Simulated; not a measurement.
# RbOs2: a trial structure relaxed

The task: take a trial cell of RbOs2 to zero force and stress.

Program: an electronic-structure code. Level of theory: DFT PBE, scalar-relativistic, plane waves, PAW. These are calculated values, not measurements.

### Step 1. Starting point

The structure is trigonal, space group R-3m (No. 166). The conventional cell has a = 3.993 Å, b = 3.993 Å, c = 25.350 Å, α = 90.00°, β = 90.00°, γ = 120.00°. Rb (site symmetry -3m) is surrounded by 6 Os at 3.88 Å and 6 Rb at 3.99 Å. Os (site symmetry 3m) is surrounded by 9 Os at 3.18 to 3.99 Å and 3 Rb at 3.88 Å.

Structure file:

```cif
data_structure
_symmetry_space_group_name_H-M 'P 1'
_symmetry_Int_Tables_number 1
_cell_length_a 8.7587
_cell_length_b 8.7587
_cell_length_c 8.7587
_cell_angle_alpha 26.351
_cell_angle_beta 26.351
_cell_angle_gamma 26.351
_cell_volume 116.67
loop_
_atom_site_label
_atom_site_type_symbol
_atom_site_fract_x
_atom_site_fract_y
_atom_site_fract_z
_atom_site_occupancy
Rb1 Rb 0.00000 0.00000 0.00000 1
Os1 Os 0.79002 0.79002 0.79002 1
Os2 Os 0.20998 0.20998 0.20998 1
```

Recipe of the guess: close-packed layers stacked ABA|B (R-3m, No. 166). The dimensions are guesses.

### Step 2. Probe: one point on a coarse mesh

input.yaml

```yaml
crystal:
  lattice:
    - [1.99644759, 1.15264955, 8.44989946]
    - [-1.99644759, 1.15264955, 8.44989946]
    - [0.0, -2.3052991, 8.44989946]
  atoms:
    - { symbol: Rb, position: [0.0, 0.0, 0.0] }
    - { symbol: Os, position: [0.79001739, 0.79001739, 0.79001739] }
    - { symbol: Os, position: [0.20998261, 0.20998261, 0.20998261] }
basis:
  ecutwfc: 420
kpoints:
  mp_grid: { grid: [6, 6, 6] }
hamiltonian:
  xc: pbe
scf:
  occupations: { method: gaussian, width: 0.1 }
  lower_state_search: "off"
output:
  forces: true
  stress: true
  eigenvalues: true
```

The run is started by

```bash
dft run input.yaml --threads 1 --pin off --max-ram 2560MiB --backend cpu --events-out ev --progress --plain --runs-dir out
```

What it wrote, cut to the lines that bear on the results:

```text
[...]
SCF converged after 8 iterations
Free energy (F): -26025.215183 eV
[...]
E sigma→0 (E₀):  -26025.173587 eV
Entropy (-TS):   -0.083190 eV (-27.730 meV/atom)
Fermi energy:    6.241225 eV
[...]
--- Forces (eV/Å), atoms counted from 1 ---
  atom   1  Rb    -0.00000000     0.00000000    -0.00000000
  atom   2  Os     0.00000000     0.00000000     3.84911330
  atom   3  Os    -0.00000000    -0.00000000    -3.84911330
[...]
--- Stress (GPa, compression-positive) ---
      -15.139398       0.000000      -0.000000
        0.000000     -15.139398       0.000000
       -0.000000       0.000000     -15.223086
  P = ⅓ Tr σ = -15.1673 GPa (-151.673 kbar)
--- Band table (eV; the first three rows and the last of 32) ---
  k-point 0: bands = ["-79.1040", "-79.0995", "-38.5441", "-38.5441", "-38.5170", "-38.5170", "-38.4277", "-38.3683", "-21.4087", "-5.4163", "-5.2944", "-5.2944", "1.8536", "4.1037", "4.9878", "4.9878", "5.2143", "5.2143", "5.5063", "5.7748", "6.2360", "6.2360", "6.7591", "6.7591", "6.9811"]
[...]
```

It took 10 s on 1 thread of AMD EPYC (Zen 3), shared host; peak memory 0.4 GiB.

The probe gives pressure -15.2 GPa, largest force 3.85 eV/Å, gap on this mesh none (metal). A cheap, loose relaxation comes first.

### Step 3. A loose first relaxation

Edit input.yaml of step 2 so:

```diff
@@ -22 +22,6 @@
   eigenvalues: true
+relax:
+  adjacent_minimum: "off"
+  f_tol: 0.04
+  max_steps: 70
+  cell: { stress_tol: 0.4 }
```

The run is started by

```bash
dft run input.yaml --threads 1 --pin off --max-ram 2560MiB --backend cpu --events-out ev --progress --plain --runs-dir out
```

What it wrote:

```text
Warning: RAYON_NUM_THREADS=1 ignored (pool sized by the plan → 1); use --threads N
basis.fft_grid_basis auto: the FFT boxes are laid along the combinations [[1, 0, -1], [0, 1, -1], [0, 0, 1]] of the cell's own vectors, 3.993, 3.993 and 8.759 Å long. The dense box has 27×27×60 points. Along the cell's own vectors, as sized, it would have 60×60×60, 4.94 times as many. Of the 12 symmetry operations that the crystal satisfies within crystal.symmetry.tolerance (time reversal apart; of a slab, those that keep its plane) the dense box along the cell's own vectors carries 12, and the one as laid loses 8 of those. basis.fft_grid_basis: typed keeps the cell's own vectors: state it where this run's energies or levels are differenced outside the engine with another run's, or held beside a run that keeps those vectors.
Engine: dft, x86_64-unknown-linux-gnu
Pseudopotentials: kind: paw
Pseudopotential: Rb, paw, valence charge 9, recommended cutoff 420 eV (normal), Rb.paw
Pseudopotential: Os, paw, valence charge 16, recommended cutoff 420 eV (normal), Os.paw
Functional definition: PBE
  parameter kappa = 0.804
  parameter beta = 0.06672455060314922
  exchange = pbe_x(kappa = kappa, mu = beta*pi^2/3)
  correlation = pbe_c(beta = beta)
Crystal: 3 atoms, lattice volume = 116.670 Å³
Basis set: ecut = 420 eV, 2309 PW (Γ), FFT grids on a1−a3, a2−a3, a3, exchange–correlation on 54×54×120 points (8 copies of the dense FFT grid, shifted against one another)
Bands: 25, of which v1, the nominal top of the filled ones, is band 21 counted from 1 (20 counted from 0)
Symmetry: 12 space group operations
Space group: R-3m (ITA 166), of the structure as read, at distance tolerance 4.9e-5 Å
k-points: 32 of 216
Non-local potential: Rb, projectors of the file, l = 0: 3, l = 1: 2, l = 2: 2
Non-local potential: Os, projectors of the file, l = 0: 3, l = 1: 2, l = 2: 2, l = 3: 1
PAW form: soft (Blöchl's): semilocal exchange-correlation on the pseudo side does not see the compensation charge
PAW one-centre angular grid: Rb, 110 points (default); XC on 64 Gauss nodes
PAW one-centre angular grid: Os, 590 points (default); XC on 64 Gauss nodes
Initial density: superposition of atomic densities (neutral atoms: chi_scale 0, normalization atom), corrected by the library's trained network
Initial wavefunctions: pseudopotential atomic-orbital guess
Functional: x = pbe(κ = 0.804, μ = 0.2195149727645171), c = pbe(β = 0.06672455060314922)
SCF iter   1: F=—  HF=-26025.214438 eV  |F-HF|=—  |Δ(HF+E_count)|=         —  Δρ=9.04e-3  dr2=4.90e-2  ethr=1.77e-3  ⟨swp⟩=5.9  Hψ=3315  notcnv=0
preconditioner: auto → Kerker (q_TF=auto, 2.292 Å⁻¹)  [metal: Δε(μ)=0.006 eV  Ē_g=4.702 eV  σ=0.100 eV  W_gap=0.03  n_scr=30 (ndim 8)  ℏωp=16.5 eV  f_vac=0.008  D(μ)=16.00/eV (n_scr^D=252)]
SCF iter   2: F=—  HF=-26025.214185 eV  |F-HF|=—  |Δ(HF+E_count)|=   2.53e-4  Δρ=3.71e-3  dr2=8.85e-3  ethr=1.20e-4  ⟨swp⟩=1.0  Hψ=1057  notcnv=0
SCF iter   3: F=—  HF=-26025.215336 eV  |F-HF|=—  |Δ(HF+E_count)|=   1.15e-3  Δρ=1.53e-3  dr2=2.99e-3  ethr=2.16e-5  ⟨swp⟩=2.6  Hψ=1052  notcnv=0
SCF iter   4: F=—  HF=-26025.215447 eV  |F-HF|=—  |Δ(HF+E_count)|=   1.11e-4  Δρ=5.32e-4  dr2=1.90e-3  ethr=7.30e-6  ⟨swp⟩=1.1  Hψ=815  notcnv=0
SCF iter   5: F=—  HF=-26025.215222 eV  |F-HF|=—  |Δ(HF+E_count)|=   2.25e-4  Δρ=1.69e-4  dr2=2.54e-4  ethr=4.63e-6  ⟨swp⟩=1.5  Hψ=821  notcnv=0
SCF iter   6: F=—  HF=-26025.215181 eV  |F-HF|=—  |Δ(HF+E_count)|=   4.10e-5  Δρ=5.13e-5  dr2=1.45e-5  ethr=6.20e-7  ⟨swp⟩=2.1  Hψ=972  notcnv=0
SCF iter   7: F=—  HF=-26025.215182 eV  |F-HF|=—  |Δ(HF+E_count)|=   1.49e-6  Δρ=1.74e-5  dr2=5.39e-7  ethr=3.53e-8  ⟨swp⟩=2.2  Hψ=1176  notcnv=0
SCF iter   8: F=-26025.215183 eV  HF=-26025.215183 eV  |F-HF|=1.33e-8  |Δ(HF+E_count)|=   4.11e-7  Δρ=4.48e-6  dr2=4.02e-8  ethr=2.44e-10  ⟨swp⟩=6.2  Hψ=3479  notcnv=0
SCF 1 converged in 8 iterations: F = -26025.215183 eV  dr2 = 4.02e-8
relax step   1: F+E_penalty+E_count = -26025.21518253 eV  Δ(F+E_penalty+E_count) = +0.000e0 eV  max|allowed force component| = 3.849e0 eV/Å  Δτ_max = 0.0000 Å  P = -15.167 GPa  Ω = 116.670 Å³  (8 SCF iters, dr2 threshold 1.00e-7 eV, accepted)
Crystal: 3 atoms, lattice volume = 107.238 Å³
Basis set: ecut = 420 eV, 2103 PW (Γ), FFT grids on a1−a3, a2−a3, a3, exchange–correlation on 54×54×120 points (8 copies of the dense FFT grid, shifted against one another)
Initial density: handed on by an earlier stage of this run
Initial wavefunctions: those handed on with the density
iter 1 solved again at ethr=2.27e-3 eV; its pass at ethr=3.10e-3 eV (dr2=9.29e-1 eV) is discarded
SCF iter   1: F=—  HF=-26028.122026 eV  |F-HF|=—  |Δ(HF+E_count)|=         —  Δρ=2.00e-2  dr2=9.42e-1  ethr=2.27e-3  ⟨swp⟩=1.0  Hψ=4253  notcnv=0
preconditioner: auto → LDOS  [metal: Δε(μ)=0.005 eV  Ē_g=5.359 eV  σ=0.100 eV  W_gap=0.03  n_scr=30 (ndim 8)  ℏωp=17.2 eV  f_vac=0.015  D(μ)=10.45/eV (n_scr^D=142)  β→1.0]
SCF iter   2: F=—  HF=-26028.133080 eV  |F-HF|=—  |Δ(HF+E_count)|=   1.11e-2  Δρ=3.44e-2  dr2=1.01e0  ethr=2.27e-3  ⟨swp⟩=2.0  Hψ=1155  notcnv=0
SCF iter   3: F=—  HF=-26028.002675 eV  |F-HF|=—  |Δ(HF+E_count)|=   1.30e-1  Δρ=7.57e-3  dr2=4.49e-2  ethr=2.27e-3  ⟨swp⟩=1.1  Hψ=1010  notcnv=0
SCF iter   4: F=—  HF=-26027.999170 eV  |F-HF|=—  |Δ(HF+E_count)|=   3.51e-3  Δρ=1.70e-3  dr2=9.17e-3  ethr=1.10e-4  ⟨swp⟩=2.6  Hψ=1304  notcnv=0
SCF iter   5: F=—  HF=-26027.999491 eV  |F-HF|=—  |Δ(HF+E_count)|=   3.21e-4  Δρ=6.88e-4  dr2=8.82e-4  ethr=2.24e-5  ⟨swp⟩=1.9  Hψ=880  notcnv=0
SCF iter   6: F=—  HF=-26027.999893 eV  |F-HF|=—  |Δ(HF+E_count)|=   4.02e-4  Δρ=2.35e-4  dr2=1.81e-4  ethr=2.15e-6  ⟨swp⟩=2.0  Hψ=1142  notcnv=0
SCF iter   7: F=—  HF=-26027.999922 eV  |F-HF|=—  |Δ(HF+E_count)|=   2.90e-5  Δρ=1.63e-4  dr2=1.48e-5  ethr=4.43e-7  ⟨swp⟩=2.0  Hψ=1078  notcnv=0
SCF iter   8: F=-26027.999925 eV  HF=-26027.999925 eV  |F-HF|=2.96e-8  |Δ(HF+E_count)|=   3.40e-6  Δρ=1.73e-5  dr2=2.80e-7  ethr=7.32e-10  ⟨swp⟩=5.0  Hψ=3829  notcnv=0
SCF 2 converged in 8 iterations: F = -26027.999925 eV  dr2 = 2.80e-7
relax step   2: F+E_penalty+E_count = -26027.99992518 eV  Δ(F+E_penalty+E_count) = -2.785e0 eV  max|allowed force component| = 6.034e0 eV/Å  Δτ_max = 0.1950 Å  P = -16.034 GPa  Ω = 107.238 Å³  energy of the carried Pulay correction = +7.188e-4 eV  (8 SCF iters, dr2 threshold 3.00e-7 eV, accepted)
Crystal: 3 atoms, lattice volume = 102.516 Å³
Basis set: ecut = 420 eV, 1977 PW (Γ), FFT grids on a1−a3, a2−a3, a3, exchange–correlation on 54×54×120 points (8 copies of the dense FFT grid, shifted against one another)
iter 1 solved again at ethr=6.56e-4 eV; its pass at ethr=3.10e-3 eV (dr2=2.69e-1 eV) is discarded
SCF iter   1: F=—  HF=-26030.912039 eV  |F-HF|=—  |Δ(HF+E_count)|=         —  Δρ=1.58e-2  dr2=2.74e-1  ethr=6.56e-4  ⟨swp⟩=1.0  Hψ=4228  notcnv=0
preconditioner: auto → LDOS  [metal: Δε(μ)=0.017 eV  Ē_g=6.076 eV  σ=0.100 eV  W_gap=0.09  n_scr=30 (ndim 8)  ℏωp=17.6 eV  f_vac=0.016  D(μ)=6.98/eV (n_scr^D=74)  β→1.0]
SCF iter   2: F=—  HF=-26030.878192 eV  |F-HF|=—  |Δ(HF+E_count)|=   3.38e-2  Δρ=5.39e-3  dr2=2.75e-2  ethr=6.56e-4  ⟨swp⟩=2.2  Hψ=1353  notcnv=0
SCF iter   3: F=—  HF=-26030.873506 eV  |F-HF|=—  |Δ(HF+E_count)|=   4.69e-3  Δρ=2.01e-3  dr2=1.25e-2  ethr=6.70e-5  ⟨swp⟩=2.0  Hψ=1585  notcnv=0  defer=2
SCF iter   4: F=—  HF=-26030.872078 eV  |F-HF|=—  |Δ(HF+E_count)|=   1.43e-3  Δρ=1.00e-3  dr2=1.95e-3  ethr=3.04e-5  ⟨swp⟩=1.6  Hψ=842  notcnv=0  defer=2
SCF iter   5: F=—  HF=-26030.871847 eV  |F-HF|=—  |Δ(HF+E_count)|=   2.31e-4  Δρ=2.46e-4  dr2=2.27e-4  ethr=4.75e-6  ⟨swp⟩=2.3  Hψ=1229  notcnv=0  defer=2
SCF iter   6: F=—  HF=-26030.871837 eV  |F-HF|=—  |Δ(HF+E_count)|=   9.60e-6  Δρ=5.22e-5  dr2=7.01e-6  ethr=5.53e-7  ⟨swp⟩=2.0  Hψ=882  notcnv=0  defer=2
SCF iter   7: F=-26030.871839 eV  HF=-26030.871839 eV  |F-HF|=1.14e-7  |Δ(HF+E_count)|=   1.97e-6  Δρ=1.46e-5  dr2=2.17e-7  ethr=7.32e-10  ⟨swp⟩=4.9  Hψ=3806  notcnv=0
SCF 3 converged in 7 iterations: F = -26030.871839 eV  dr2 = 2.17e-7
relax step   3: F+E_penalty+E_count = -26030.87183926 eV  Δ(F+E_penalty+E_count) = -2.872e0 eV  max|allowed force component| = 6.019e0 eV/Å  Δτ_max = 0.1950 Å  P = -13.254 GPa  Ω = 102.516 Å³  energy of the carried Pulay correction = +1.102e-3 eV  (7 SCF iters, dr2 threshold 3.00e-7 eV, accepted)
[... 12 lines left out ...]
relax step   4: F+E_penalty+E_count = -26032.50273258 eV  Δ(F+E_penalty+E_count) = -1.631e0 eV  max|allowed force component| = 6.373e-1 eV/Å  Δτ_max = 0.1959 Å  P = -4.193 GPa  Ω = 99.212 Å³  energy of the carried Pulay correction = +1.380e-3 eV  (7 SCF iters, dr2 threshold 3.00e-7 eV, accepted)
[... 11 lines left out ...]
relax step   5: F+E_penalty+E_count = -26032.63140197 eV  Δ(F+E_penalty+E_count) = -1.287e-1 eV  max|allowed force component| = 3.157e-1 eV/Å  Δτ_max = 0.0059 Å  P = -1.619 GPa  Ω = 94.925 Å³  energy of the carried Pulay correction = +1.754e-3 eV  (6 SCF iters, dr2 threshold 3.00e-7 eV, accepted)
[... 11 lines left out ...]
relax step   6: F+E_penalty+E_count = -26032.74699864 eV  Δ(F+E_penalty+E_count) = -1.156e-1 eV  max|allowed force component| = 2.038e-1 eV/Å  Δτ_max = 0.0351 Å  P = -0.811 GPa  Ω = 89.612 Å³  energy of the carried Pulay correction = +2.239e-3 eV  (6 SCF iters, dr2 threshold 3.00e-7 eV, accepted)
[... 11 lines left out ...]
relax step   7: F+E_penalty+E_count = -26032.77814460 eV  Δ(F+E_penalty+E_count) = -3.115e-2 eV  max|allowed force component| = 1.162e-1 eV/Å  Δτ_max = 0.0107 Å  P = +1.025 GPa  Ω = 85.413 Å³  energy of the carried Pulay correction = +2.640e-3 eV  (6 SCF iters, dr2 threshold 3.00e-7 eV, accepted)
[... 11 lines left out ...]
relax step   8: F+E_penalty+E_count = -26032.78407651 eV  Δ(F+E_penalty+E_count) = -5.932e-3 eV  max|allowed force component| = 7.445e-2 eV/Å  Δτ_max = 0.0082 Å  P = +0.371 GPa  Ω = 86.395 Å³  energy of the carried Pulay correction = +2.545e-3 eV  (6 SCF iters, dr2 threshold 3.00e-7 eV, accepted)
[... 10 lines left out ...]
relax step   9: F+E_penalty+E_count = -26032.78634091 eV  Δ(F+E_penalty+E_count) = -2.264e-3 eV  max|allowed force component| = 1.502e-2 eV/Å  Δτ_max = 0.0078 Å  P = -0.035 GPa  Ω = 86.848 Å³  energy of the carried Pulay correction = +2.501e-3 eV  (5 SCF iters, dr2 threshold 3.00e-7 eV, accepted)
Basis set: ecut = 420 eV, 1691 PW (Γ), FFT grids on a1−a3, a2−a3, a3, exchange–correlation on 54×54×100 points (8 copies of the dense FFT grid, shifted against one another)
Initial wavefunctions: pseudopotential atomic-orbital guess (no wavefunctions were taken with the density)
iter 1 solved again at ethr=5.94e-7 eV; its pass at ethr=3.10e-3 eV (dr2=2.43e-4 eV) is discarded
SCF iter   1: F=—  HF=-26032.782647 eV  |F-HF|=—  |Δ(HF+E_count)|=         —  Δρ=4.11e-4  dr2=1.97e-5  ethr=5.94e-7  ⟨swp⟩=3.0  Hψ=5480  notcnv=0
preconditioner: auto → LDOS  [metal: Δε(μ)=0.026 eV  Ē_g=6.908 eV  σ=0.100 eV  W_gap=0.14  n_scr=22 (ndim 8)  ℏωp=19.1 eV  f_vac=0.035  D(μ)=4.74/eV (n_scr^D=42)  β→1.0]
SCF iter   2: F=—  HF=-26032.782657 eV  |F-HF|=—  |Δ(HF+E_count)|=   9.43e-6  Δρ=5.28e-5  dr2=1.26e-6  ethr=4.82e-8  ⟨swp⟩=2.0  Hψ=1456  notcnv=0
SCF iter   3: F=—  HF=-26032.782657 eV  |F-HF|=—  |Δ(HF+E_count)|=   1.28e-7  Δρ=1.67e-5  dr2=2.53e-7  ethr=3.07e-9  ⟨swp⟩=2.0  Hψ=1460  notcnv=0
SCF iter   4: F=—  HF=-26032.782657 eV  |F-HF|=—  |Δ(HF+E_count)|=   7.16e-8  Δρ=3.12e-6  dr2=1.39e-8  ethr=6.17e-10  ⟨swp⟩=2.0  Hψ=1328  notcnv=0
SCF iter   5: F=-26032.782657 eV  HF=-26032.782657 eV  |F-HF|=9.35e-10  |Δ(HF+E_count)|=   1.39e-9  Δρ=1.11e-6  dr2=1.65e-9  ethr=4.68e-12  ⟨swp⟩=5.5  Hψ=3008  notcnv=0
SCF 10 converged in 5 iterations: F = -26032.782657 eV  dr2 = 1.65e-9
relax step  10: F+E_penalty+E_count = -26032.78265658 eV  Δ(F+E_penalty+E_count) = +3.684e-3 eV  max|allowed force component| = 1.421e-2 eV/Å  Δτ_max = 0.0000 Å  P = -0.026 GPa  Ω = 86.848 Å³  stress off target by 5.11e-2 GPa  SCF on the basis re-selected at this cell (its energy is not comparable with the rows above)  (5 SCF iters)
basis re-selected at this cell: Δ(F+E_penalty+E_count) = +3.684e-3 eV, ΔP = +0.009 GPa vs the last step (what re-selecting the basis moved, of the pressure what is left beyond the Pulay correction that the steps carried, after the strain that the cell walked since its last selection, with what the two solves' SCF thresholds leave and, on support functions, any second-order correction that the steps lacked; it is no measure of the basis error at this ecutwfc). The dense FFT grid was sized anew with the basis: this SCF ran on 27×27×50 points, the steps before it on 27×27×60, so part of this shift can come from that change (see relax.cell in the input reference). This SCF's stress stands 5.11e-2 GPa from its target on what of the cell is left free (relax.cell.stress_tol is 4.00e-1 GPa) and its largest allowed force component is 1.42e-2 eV/Å (relax.f_tol is 4.00e-2 eV/Å): within both
SCF converged after 5 iterations
Free energy (F): -26032.782657 eV
Harris-Foulkes:  -26032.782657 eV  (|F-HF|=9.35e-10)
Internal energy: -26032.758980 eV  (E = F + TS)
E sigma→0 (E₀):  -26032.770818 eV
Entropy (-TS):   -0.023677 eV (-7.892 meV/atom)
Fermi energy:    10.201609 eV
--- Per-component energies (eV) ---
  E_band       = -645.398701
  E_kinetic    = 1312.732406
  E_local      = -5177.682247  (includes V_loc(G=0)·N_el)
  E_nonlocal   = 173.074890
  E_hartree    = 2100.932955
  E_xc         = -659.526354
  E_vxc        = -698.818935  (∫ρ·V_xc dr)
  E_paw        = -20642.054936  (= ΣΔE_a)
  E_vpaw       = -456.570169  (= ΣTr[D̂ρ^β])
  E_aug_tail   = -0.000149  (compensation charges beyond the density's cutoff)
  E_ewald      = -3140.235544
  E_smearing   = -0.023677  (= −TS)
  E_closure    = 0.000000  (closes the sum)
  Σ components = -26032.782657   (vs F -26032.782657, Δ=0.00e0)
--- Forces (eV/Å), atoms counted from 1 ---
  atom   1  Rb    -0.00000000     0.00000000     0.00000000
  atom   2  Os     0.00000000    -0.00000000     0.01421225
  atom   3  Os    -0.00000000     0.00000000    -0.01421225
  max |Σ_I F_I| component: 1.73e-18 eV/Å
--- Stress (GPa, compression-positive) ---
       -0.013445       0.000000      -0.000000
        0.000000      -0.013445      -0.000000
       -0.000000      -0.000000      -0.051094
  P = ⅓ Tr σ = -0.0260 GPa (-0.260 kbar)
--- Band table (eV; the first three rows and the last of 32) ---
  k-point 0: bands = ["-75.8761", "-75.6220", "-35.8232", "-35.8232", "-35.0761", "-34.9762", "-34.7974", "-34.7974", "-17.5413", "-1.6084", "-1.3204", "-1.3204", "3.6077", "6.2444", "6.2444", "6.4684", "6.4684", "7.6656", "8.2197", "10.3512", "11.0713", "11.0713", "11.6641", "11.8126", "11.8126"]
  k-point 1: bands = ["-75.8612", "-75.6372", "-35.8508", "-35.8142", "-35.1678", "-34.9439", "-34.7686", "-34.7483", "-17.5185", "-1.5656", "-1.5584", "-1.3701", "4.1031", "5.8216", "6.1011", "6.5721", "7.0335", "7.8806", "8.4085", "10.2116", "10.6377", "10.7265", "11.8940", "11.9527", "12.2751"]
  k-point 2: bands = ["-75.8227", "-75.6761", "-35.9019", "-35.7836", "-35.3196", "-34.8771", "-34.7151", "-34.6964", "-17.4724", "-1.9921", "-1.4763", "-1.4671", "5.1689", "5.8118", "6.2765", "6.4638", "7.4905", "7.7659", "8.5643", "9.9547", "10.0021", "11.1817", "12.0108", "12.3076", "12.7647"]
  k-point 31: bands = ["-75.8761", "-75.6220", "-35.8232", "-35.8232", "-35.0761", "-34.9762", "-34.7974", "-34.7974", "-17.5410", "-1.6508", "-1.3195", "-1.3195", "3.8500", "6.2310", "6.2310", "6.4711", "6.4711", "7.5360", "8.5505", "8.9528", "11.0299", "11.0299", "11.8759", "11.8759", "13.2414"]
--- Relaxed structure (9 steps of the walk, 9 accepted, 1 SCFs on fresh bases) ---
  F+E_penalty+E_count = -26032.78265658 eV   max|allowed force component| = 1.421e-2 eV/Å   (the final SCF, on the basis selected at the relaxed cell)
  cell:  # Å, volume = 86.8484 Å³
    - [1.9127568487144189, 1.1043306814995701, 6.852540888473984]
    - [-1.9127568487144189, 1.1043306814995701, 6.852540888473984]
    - [-7.222285356377452e-17, -2.2086613629991403, 6.852540888473984]
  atoms:
    - { symbol: Rb, position: [5.702643380514096e-20, 5.702643380513966e-20, 5.702643380514033e-20] }
    - { symbol: Os, position: [0.8121853818784834, 0.8121853818784834, 0.8121853818784834] }
    - { symbol: Os, position: [0.18781461812151679, 0.18781461812151684, 0.1878146181215168] }
```

Wall time 2 min (1 thread of AMD EPYC (Zen 3), shared host); peak memory 0.43 GiB.

The steps of the relaxation:

| step | E - E(step 1) (eV/cell) | largest force component (eV/Å) | pressure (GPa) | volume (Å³) |
| --- | --- | --- | --- | --- |
| 1 | 0.0000 | 3.8491 | -15.17 | 116.67 |
| 2 | -2.7847 | 6.0340 | -16.03 | 107.24 |
| 3 | -5.6567 | 6.0191 | -13.25 | 102.52 |
| 4 | -7.2876 | 0.6373 | -4.19 | 99.21 |
| 5 | -7.4162 | 0.3157 | -1.62 | 94.92 |
| 6 | -7.5318 | 0.2038 | -0.81 | 89.61 |
| 7 | -7.5630 | 0.1162 | 1.03 | 85.41 |
| 8 | -7.5689 | 0.0744 | 0.37 | 86.40 |
| 9 | -7.5712 | 0.0150 | -0.03 | 86.85 |
| 10 | -7.5675 | 0.0142 | -0.03 | 86.85 |

Step 1 is the start. Step 10 repeats the geometry before it on a plane-wave basis chosen anew for that cell, so its energy need not be comparable with the rows above.

Lengths and angles in the start's conventional setting:

|  | before | after | change |
| --- | --- | --- | --- |
| a (Å) | 3.993 | 3.826 | -4.2 % |
| b (Å) | 3.993 | 3.826 | -4.2 % |
| c (Å) | 25.350 | 20.558 | -18.9 % |
| volume (Å³/atom) | 38.89 | 28.95 | -25.6 % |
| shortest distance (Å) | 3.184 | 2.374 | -25.4 % |
| space group (0.01 Å) | R-3m | R-3m | same |

The run keeps the 12 symmetry operations of the start, so it could not have lowered the symmetry.

(Continued in part 2 of 2.)
